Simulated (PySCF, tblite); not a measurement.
# C₅H₅Br₂ radical: geometry, infrared bands and EPR parameters

Aim: predict the infrared bands and EPR parameters of C₅H₅Br₂ radical (`BrC1=C(Br)CC[CH]1`).

Computed with tblite 0.8.0 and PySCF 2.14.0, with density-fitted response routines of our own, on a single molecule in the gas phase. Atoms are numbered from 0 throughout.

### Step 1. The starting structure

12 atoms, charge 0, multiplicity 2; geometry from: force field or distance geometry start.

Bonds of the start (Å): Br0–C1 1.91, C1–C2 1.35, C2–Br3 1.90, C2–C4 1.50, C4–C5 1.52, C5–C6 1.52, C6–C1 1.50, C4–H7 1.11, C4–H8 1.10, C5–H9 1.10, C5–H10 1.12, C6–H11 1.13.

### Step 2. Optimising the geometry with GFN2-xTB

The job: settings as JSON, then the geometry in Å.

```
{"job": {"kind": "relax", "xc": "GFN2-xTB", "basis": "xTB"}, "charge": 0, "multiplicity": 2}
Br     0.227200     3.214500    -0.011300
C      0.072500     1.309400     0.072300
C      1.059100     0.395400     0.053800
Br     2.936900     0.660600    -0.106100
C      0.429200    -0.961200     0.161300
C     -0.912100    -0.683900    -0.495300
C     -1.250400     0.618900     0.204500
H      0.994600    -1.682100    -0.463500
H      0.262900    -1.292500     1.192700
H     -1.657800    -1.475400    -0.344700
H     -0.748000    -0.413500    -1.573000
H     -1.412900     0.309000     1.283300
```

Command:

```
OMP_NUM_THREADS=1 python probes_run.py task.json out
```

This one command runs all jobs of the session in turn.

**Question.** This job is followed by: GFN2-xTB harmonic vibrations, gas phase; UKS B3LYP, def2-TZVP-core on Br, pcH-1 on C H, non-relativistic, mean-field spin-orbit, GIAO. Predict these results of the whole session: strongest single infrared mode (GFN2-xTB); zero-point energy (GFN2-xTB); g(iso) (B3LYP); ⟨S²⟩; largest a(iso) (averaged by class); potential on the surface of density 0.002 e/bohr³, 1st and 99th percentile.

As calculated:

```
                                                                  quantity                 value
                                 strongest single infrared mode (GFN2-xTB)  2954 cm⁻¹, 32 km/mol
                                              zero-point energy (GFN2-xTB)         51.2 kcal/mol
                                                            g(iso) (B3LYP)               2.00800
                                                                      ⟨S²⟩    0.775 (exact 0.75)
                                        largest a(iso) (averaged by class)   13C on C2, 74.6 MHz
potential on the surface of density 0.002 e/bohr³, 1st and 99th percentile    -0.66 V and 0.94 V
```

**Reading.** Relaxing lowered the energy by 1.734 eV in 60 steps; the close pair that moved most is C1–C6, from 1.498 to 1.369 Å. All 30 modes are real, so the xTB geometry is a minimum. The strongest single mode, at 2954 cm⁻¹, is spread over several atoms, H7, H8, H9, H10 among them. GFN2-xTB is a fitted tight-binding method: band positions and strengths are rough. Its intensities can rank the bands wrongly. The largest spin populations lie on C6 (0.61 e), C2 (0.60 e). The isotropic g lies 5.7 ppt above the free-electron value. The hyperfine terms hold no scalar relativity, which the heavier nuclei need. The conformer search found further structures of the same energy, which may be mirror or relabelled copies of this one.

Wall time of the runs with 12 atoms in the input: PySCF, 6.5 min. They ran on one thread of Arm Neoverse V2. Each time covers all that its run computed. The hosts were shared, so the times are rough.
